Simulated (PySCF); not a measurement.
# CH6ClFOSi2: NMR shifts at several levels of theory, part 2 of 2

PySCF 2.14.0. Atoms count from 0.

### Step 8. Nuclear shieldings: KT2/pcSseg-1

The job: settings as JSON, then the geometry in Å.

```
{"job": {"kind": "nmr", "xc": "KT2", "basis": "pcSseg-1", "pop": false}, "charge": 0, "multiplicity": 1}
F      2.294617     1.442627    -0.769898
Si     1.771371     0.248521     0.192611
C      2.813608    -1.263832    -0.190966
Cl     2.146100    -2.632585     0.758524
O      0.206846    -0.061233    -0.161884
Si    -0.939600    -1.232606    -0.463158
H      1.919782     0.702193     1.593423
H      2.763212    -1.531542    -1.257098
H      3.871133    -1.141248     0.083327
H     -0.436088    -2.194267    -1.487234
H     -1.271687    -1.959622     0.794261
H     -2.153856    -0.545503    -0.984146
```

Method: GIAO KT2/pcSseg-1 NMR shielding, non-relativistic, gas phase.

Log:

```text
coarse grid: 11856 points
cycle   1  E = -1267.2158990922  dE =  4.906e-01  |g| = 1.085e+00  |ddm| = 3.170e+00
cycle   2  E = -1266.3430773601  dE =  8.728e-01  |g| = 2.357e+00  |ddm| = 2.896e+00
cycle   3  E = -1267.4069258673  dE = -1.064e+00  |g| = 2.116e-01  |ddm| = 2.417e+00
cycle   4  E = -1267.4149205280  dE = -7.995e-03  |g| = 1.358e-01  |ddm| = 3.300e-01
cycle   5  E = -1267.4181842751  dE = -3.264e-03  |g| = 4.347e-02  |ddm| = 1.161e-01
cycle   6  E = -1267.4185036417  dE = -3.194e-04  |g| = 1.042e-02  |ddm| = 4.312e-02
cycle   7  E = -1267.4185259720  dE = -2.233e-05  |g| = 2.783e-03  |ddm| = 1.127e-02
cycle   8  E = -1267.4185274388  dE = -1.467e-06  |g| = 1.331e-03  |ddm| = 3.551e-03
final grid: 101856 points
cycle   9  E = -1267.5543112899  dE = -9.140e-05  |g| = 3.712e-02  |ddm| = 3.844e-02
cycle  10  E = -1267.5537330268  dE =  5.783e-04  |g| = 6.610e-02  |ddm| = 6.878e-02
cycle  11  E = -1267.5545045547  dE = -7.715e-04  |g| = 7.661e-03  |ddm| = 5.061e-02
cycle  12  E = -1267.5545128840  dE = -8.329e-06  |g| = 2.678e-03  |ddm| = 7.380e-03
cycle  13  E = -1267.5545144413  dE = -1.557e-06  |g| = 4.457e-04  |ddm| = 2.318e-03
cycle  14  E = -1267.5545144847  dE = -4.340e-08  |g| = 8.752e-05  |ddm| = 4.803e-04
cycle  15  E = -1267.5545144860  dE = -1.249e-09  |g| = 3.383e-05  |ddm| = 1.085e-04
cycle  16  E = -1267.5545144863  dE = -2.733e-10  |g| = 8.520e-06  |ddm| = 3.835e-05
converged SCF energy = -1267.5545144863

GIAO shielding tensors (ppm)
atom      isotropic    diamagn.    paramagn.     s11        s22        s33       span
  0 F      307.637     469.926    -162.289    236.738    320.870    365.304    128.566
  1 Si     388.031     881.219    -493.189    376.504    390.046    397.542     21.038
  2 C      151.133     256.812    -105.679    132.132    138.655    182.614     50.482
  3 Cl     940.077    1148.973    -208.896    830.344    914.044   1075.844    245.499
  4 O      288.410     398.913    -110.503    248.172    278.771    338.289     90.117
  5 Si     395.281     880.854    -485.573    350.052    362.850    472.940    122.888
  6 H       26.235      28.623      -2.389     23.111     23.462     32.132      9.021
  7 H       28.258      30.146      -1.888     23.781     26.624     34.368     10.588
  8 H       28.421      27.181       1.240     22.496     27.180     35.588     13.091
  9 H       25.911      28.701      -2.790     22.368     25.025     30.339      7.972
 10 H       25.927      28.465      -2.538     22.645     24.703     30.432      7.787
 11 H       26.060      28.612      -2.552     22.618     24.235     31.327      8.709
```

Run time: 21 s. Hardware: 1 thread of Arm Neoverse V1, shared host; peak memory 0.93 GiB.

Key values: δ C2 32.1, F0 -169.1, Si1 -27.0, Si5 -34.2, H9 5.21, H6 4.94 ppm (means over like atoms).

### Step 9. NMR shieldings: KT3/pcSseg-1

Settings changed since step 8:

```diff
@@ -1,2 +1,2 @@
-{"job": {"kind": "nmr", "xc": "KT2", "basis": "pcSseg-1", "pop": false}, "charge": 0, "multiplicity": 1}
+{"job": {"kind": "nmr", "xc": "KT3", "basis": "pcSseg-1", "pop": false}, "charge": 0, "multiplicity": 1}
 F      2.294617     1.442627    -0.769898
```

With the program's defaults for keys left out, this is: GIAO KT3/pcSseg-1 NMR shielding, non-relativistic, gas phase.

Log:

```text
coarse grid: 11856 points
cycle   1  E = -1266.2008561408  dE =  4.655e-01  |g| = 1.101e+00  |ddm| = 3.196e+00
cycle   2  E = -1265.3770898785  dE =  8.238e-01  |g| = 2.315e+00  |ddm| = 2.888e+00
cycle   3  E = -1266.3981889208  dE = -1.021e+00  |g| = 2.149e-01  |ddm| = 2.390e+00
cycle   4  E = -1266.4068637569  dE = -8.675e-03  |g| = 1.287e-01  |ddm| = 3.253e-01
cycle   5  E = -1266.4097970341  dE = -2.933e-03  |g| = 4.284e-02  |ddm| = 1.124e-01
cycle   6  E = -1266.4101129724  dE = -3.159e-04  |g| = 9.453e-03  |ddm| = 4.222e-02
cycle   7  E = -1266.4101317162  dE = -1.874e-05  |g| = 2.492e-03  |ddm| = 1.025e-02
cycle   8  E = -1266.4101328498  dE = -1.134e-06  |g| = 1.214e-03  |ddm| = 3.151e-03
final grid: 101856 points
cycle   9  E = -1266.5312410666  dE = -8.930e-05  |g| = 4.095e-02  |ddm| = 4.672e-02
cycle  10  E = -1266.5305915808  dE =  6.495e-04  |g| = 7.205e-02  |ddm| = 7.376e-02
cycle  11  E = -1266.5314621364  dE = -8.706e-04  |g| = 8.754e-03  |ddm| = 5.408e-02
cycle  12  E = -1266.5314739965  dE = -1.186e-05  |g| = 2.640e-03  |ddm| = 8.426e-03
cycle  13  E = -1266.5314753867  dE = -1.390e-06  |g| = 4.945e-04  |ddm| = 2.274e-03
cycle  14  E = -1266.5314754427  dE = -5.603e-08  |g| = 8.045e-05  |ddm| = 5.269e-04
cycle  15  E = -1266.5314754440  dE = -1.260e-09  |g| = 1.605e-05  |ddm| = 9.409e-05
cycle  16  E = -1266.5314754441  dE = -6.503e-11  |g| = 7.508e-06  |ddm| = 2.965e-05
converged SCF energy = -1266.5314754441

GIAO shielding tensors (ppm)
atom      isotropic    diamagn.    paramagn.     s11        s22        s33       span
  0 F      315.745     470.075    -154.330    248.083    326.563    372.590    124.507
  1 Si     398.443     880.604    -482.161    386.954    401.006    407.370     20.416
  2 C      150.380     255.854    -105.474    131.878    137.203    182.058     50.180
  3 Cl     929.768    1149.128    -219.360    811.554    895.921   1081.831    270.277
  4 O      290.153     399.554    -109.401    255.040    280.829    334.591     79.550
  5 Si     404.335     880.259    -475.923    363.318    375.438    474.249    110.932
  6 H       26.597      28.950      -2.354     23.491     23.877     32.422      8.931
  7 H       28.445      30.187      -1.743     24.056     26.784     34.495     10.439
  8 H       28.598      27.081       1.517     22.774     27.349     35.671     12.897
  9 H       26.290      29.024      -2.734     22.769     25.450     30.649      7.880
 10 H       26.294      28.804      -2.511     23.026     25.112     30.744      7.717
 11 H       26.427      28.963      -2.536     23.008     24.601     31.671      8.664
```

Run time: 21 s. Hardware: 1 thread of Arm Neoverse V1, shared host; peak memory 0.93 GiB.

This run: δ C2 31.9, F0 -166.3, Si1 -32.9, Si5 -38.8, H9 4.98, H6 4.72 ppm (means over like atoms).

### Step 10. Nuclear shieldings: B97-D/pcSseg-1

Settings changed since step 9:

```diff
@@ -1,2 +1,2 @@
-{"job": {"kind": "nmr", "xc": "KT3", "basis": "pcSseg-1", "pop": false}, "charge": 0, "multiplicity": 1}
+{"job": {"kind": "nmr", "xc": "B97-D", "basis": "pcSseg-1", "pop": false}, "charge": 0, "multiplicity": 1}
 F      2.294617     1.442627    -0.769898
```

With the program's defaults for keys left out, this is: GIAO B97-D/pcSseg-1 NMR shielding, non-relativistic, gas phase.

Log:

```text
coarse grid: 11856 points
cycle   1  E = -1255.7205423028  dE =  4.367e-01  |g| = 1.066e+00  |ddm| = 3.223e+00
cycle   2  E = -1254.9615343536  dE =  7.590e-01  |g| = 2.253e+00  |ddm| = 2.636e+00
cycle   3  E = -1255.9033321048  dE = -9.418e-01  |g| = 2.192e-01  |ddm| = 2.160e+00
cycle   4  E = -1255.9125513729  dE = -9.219e-03  |g| = 1.250e-01  |ddm| = 3.112e-01
cycle   5  E = -1255.9150497039  dE = -2.498e-03  |g| = 4.240e-02  |ddm| = 1.002e-01
cycle   6  E = -1255.9153563635  dE = -3.067e-04  |g| = 8.570e-03  |ddm| = 4.055e-02
cycle   7  E = -1255.9153713021  dE = -1.494e-05  |g| = 2.555e-03  |ddm| = 9.740e-03
cycle   8  E = -1255.9153726217  dE = -1.320e-06  |g| = 1.134e-03  |ddm| = 3.145e-03
final grid: 101856 points
cycle   9  E = -1255.9402891127  dE =  6.584e-06  |g| = 2.796e-02  |ddm| = 3.302e-02
cycle  10  E = -1255.9399684742  dE =  3.206e-04  |g| = 5.103e-02  |ddm| = 5.191e-02
cycle  11  E = -1255.9404047268  dE = -4.363e-04  |g| = 3.783e-03  |ddm| = 3.619e-02
cycle  12  E = -1255.9404067482  dE = -2.021e-06  |g| = 1.373e-03  |ddm| = 3.595e-03
cycle  13  E = -1255.9404070895  dE = -3.413e-07  |g| = 3.516e-04  |ddm| = 1.167e-03
cycle  14  E = -1255.9404071144  dE = -2.487e-08  |g| = 4.206e-05  |ddm| = 3.022e-04
cycle  15  E = -1255.9404071147  dE = -3.183e-10  |g| = 9.074e-06  |ddm| = 4.452e-05
converged SCF energy = -1255.9404071147

GIAO shielding tensors (ppm)
atom      isotropic    diamagn.    paramagn.     s11        s22        s33       span
  0 F      319.928     469.431    -149.503    255.416    330.442    373.927    118.512
  1 Si     382.964     879.153    -496.189    369.843    387.749    391.298     21.455
  2 C      145.999     255.228    -109.229    126.464    132.359    179.175     52.711
  3 Cl     923.346    1148.104    -224.758    803.330    888.169   1078.540    275.210
  4 O      290.332     399.352    -109.019    256.733    280.793    333.472     76.739
  5 Si     388.423     878.892    -490.469    348.748    360.499    456.020    107.272
  6 H       26.656      29.068      -2.412     23.546     23.939     32.483      8.937
  7 H       28.503      30.128      -1.625     24.156     26.889     34.465     10.310
  8 H       28.650      26.991       1.660     22.883     27.452     35.616     12.733
  9 H       26.363      29.089      -2.726     22.840     25.541     30.707      7.867
 10 H       26.363      28.843      -2.481     23.095     25.185     30.808      7.713
 11 H       26.495      28.969      -2.474     23.046     24.687     31.751      8.705
```

Wall time 20 s (1 thread of Arm Neoverse V1, shared host); peak memory 0.93 GiB.

In short: δ C2 33.2, F0 -165.2, Si1 -35.7, Si5 -41.2, H9 5.00, H6 4.75 ppm (means over like atoms).

### Step 11. Shielding tensors: B3LYP/pcSseg-1

Settings changed since step 10:

```diff
@@ -1,2 +1,2 @@
-{"job": {"kind": "nmr", "xc": "B97-D", "basis": "pcSseg-1", "pop": false}, "charge": 0, "multiplicity": 1}
+{"job": {"kind": "nmr", "xc": "B3LYP", "basis": "pcSseg-1", "pop": false}, "charge": 0, "multiplicity": 1}
 F      2.294617     1.442627    -0.769898
```

With the program's defaults for keys left out, this is: GIAO B3LYP/pcSseg-1 NMR shielding, non-relativistic, gas phase.

Log:

```text
coarse grid: 11856 points
cycle   1  E = -1255.9241966408  dE =  4.178e-01  |g| = 9.631e-01  |ddm| = 3.160e+00
cycle   2  E = -1255.5931298559  dE =  3.311e-01  |g| = 1.668e+00  |ddm| = 1.814e+00
cycle   3  E = -1256.0752307193  dE = -4.821e-01  |g| = 1.304e-01  |ddm| = 1.307e+00
cycle   4  E = -1256.0781887085  dE = -2.958e-03  |g| = 6.912e-02  |ddm| = 1.583e-01
cycle   5  E = -1256.0788933054  dE = -7.046e-04  |g| = 1.948e-02  |ddm| = 4.898e-02
cycle   6  E = -1256.0789546540  dE = -6.135e-05  |g| = 3.047e-03  |ddm| = 1.684e-02
cycle   7  E = -1256.0789562830  dE = -1.629e-06  |g| = 9.642e-04  |ddm| = 3.212e-03
final grid: 101856 points
cycle   8  E = -1256.1230905804  dE = -1.065e-05  |g| = 5.147e-03  |ddm| = 1.180e-02
cycle   9  E = -1256.1230823877  dE =  8.193e-06  |g| = 7.996e-03  |ddm| = 9.025e-03
cycle  10  E = -1256.1230962680  dE = -1.388e-05  |g| = 5.673e-04  |ddm| = 5.711e-03
cycle  11  E = -1256.1230963181  dE = -5.010e-08  |g| = 2.170e-04  |ddm| = 5.935e-04
cycle  12  E = -1256.1230963267  dE = -8.614e-09  |g| = 4.812e-05  |ddm| = 1.734e-04
cycle  13  E = -1256.1230963271  dE = -3.938e-10  |g| = 1.447e-05  |ddm| = 4.057e-05
converged SCF energy = -1256.1230963271

GIAO shielding tensors (ppm)
atom      isotropic    diamagn.    paramagn.     s11        s22        s33       span
  0 F      323.096     469.629    -146.534    256.919    331.958    380.411    123.492
  1 Si     373.176     877.798    -504.623    357.850    379.686    381.991     24.141
  2 C      146.454     254.834    -108.380    126.893    133.309    179.160     52.267
  3 Cl     938.988    1147.246    -208.258    825.211    908.003   1083.749    258.538
  4 O      291.676     399.620    -107.944    259.895    281.350    333.782     73.887
  5 Si     380.274     877.769    -497.496    340.239    352.612    447.970    107.731
  6 H       26.705      28.868      -2.163     23.575     23.966     32.573      8.998
  7 H       28.520      30.043      -1.523     24.090     26.885     34.584     10.494
  8 H       28.665      27.028       1.637     22.795     27.431     35.770     12.976
  9 H       26.400      28.936      -2.535     22.872     25.604     30.725      7.853
 10 H       26.387      28.673      -2.285     23.098     25.219     30.844      7.746
 11 H       26.506      28.783      -2.277     23.043     24.657     31.819      8.776
```

It took 13 s on 1 thread of Arm Neoverse V1, shared host; peak memory 0.86 GiB.

This run: δ C2 32.8, F0 -151.2, Si1 -35.3, Si5 -42.4, H9 4.95, H6 4.68 ppm (means over like atoms).

### Step 12. Side by side: NMR shifts

Shifts (ppm) of some atoms, chosen among heavy atoms and hydrogens apart, means over like atoms, with basis size and wall time:

| run | H9 | H6 | F0 | Si1 | Si5 | Cl3 | O4 | functions | time |
| --- | --- | --- | --- | --- | --- | --- | --- | --- | --- |
| HF/pcSseg-1 | 4.51 | 4.24 | -116.6 | -37.0 | -41.9 | -66 | 17.7 | 153 | 7.6 s |
| LDA/pcSseg-1 | 5.52 | 5.23 | -161.9 | -22.5 | -32.6 | 14 | 57.8 | 153 | 17 s |
| PBE/pcSseg-1 | 5.25 | 4.98 | -163.0 | -29.4 | -37.9 | 9 | 48.6 | 153 | 20 s |
| BLYP/pcSseg-1 | 5.10 | 4.83 | -163.6 | -37.1 | -45.1 | 9 | 50.6 | 153 | 20 s |
| BP86/pcSseg-1 | 5.22 | 4.97 | -165.3 | -30.2 | -37.6 | 6 | 46.2 | 153 | 20 s |
| OPBE/pcSseg-1 | 5.17 | 4.91 | -161.7 | -27.3 | -33.5 | 7 | 39.4 | 153 | 19 s |
| KT2/pcSseg-1 | 5.21 | 4.94 | -169.1 | -27.0 | -34.2 | 3 | 42.2 | 153 | 21 s |
| KT3/pcSseg-1 | 4.98 | 4.72 | -166.3 | -32.9 | -38.8 | 5 | 38.9 | 153 | 21 s |
| B97-D/pcSseg-1 | 5.00 | 4.75 | -165.2 | -35.7 | -41.2 | 2 | 40.0 | 153 | 20 s |
| B3LYP/pcSseg-1 | 4.95 | 4.68 | -151.2 | -35.3 | -42.4 | -9 | 42.4 | 153 | 13 s |

### Step 13. Results

What follows sums up all 2 parts.

| quantity | value |
| --- | --- |
| ¹³C shifts against TMS (HF/pcSseg-1) | 28.1 ppm |
| ¹H shifts against TMS (HF/pcSseg-1, means over atoms taken as alike) | 4.51, 4.24, 2.82, 2.71 ppm |
| ¹⁹F shifts against CFCl3 (HF/pcSseg-1) | -116.6 ppm |
| ²⁹Si shifts against TMS (HF/pcSseg-1) | -37.0, -41.9 ppm |
| ³⁵Cl shifts against HCl (HF/pcSseg-1) | -66 ppm |
| ¹⁷O shifts against H2O (HF/pcSseg-1) | 17.7 ppm |
| range of the shift of Cl3 | -66 to 14 ppm |

**Reading.** Single values in the summary come from the first sound run of each kind (HF/pcSseg-1), which need not be the best level. At HF/pcSseg-1: Shielding is most anisotropic at Cl3 (span 164 ppm, paramagnetic term -125 ppm). In ppm, Cl3 moves most: its shift spreads over 79 ppm, from -66 (HF/pcSseg-1) to 14 (LDA/pcSseg-1).
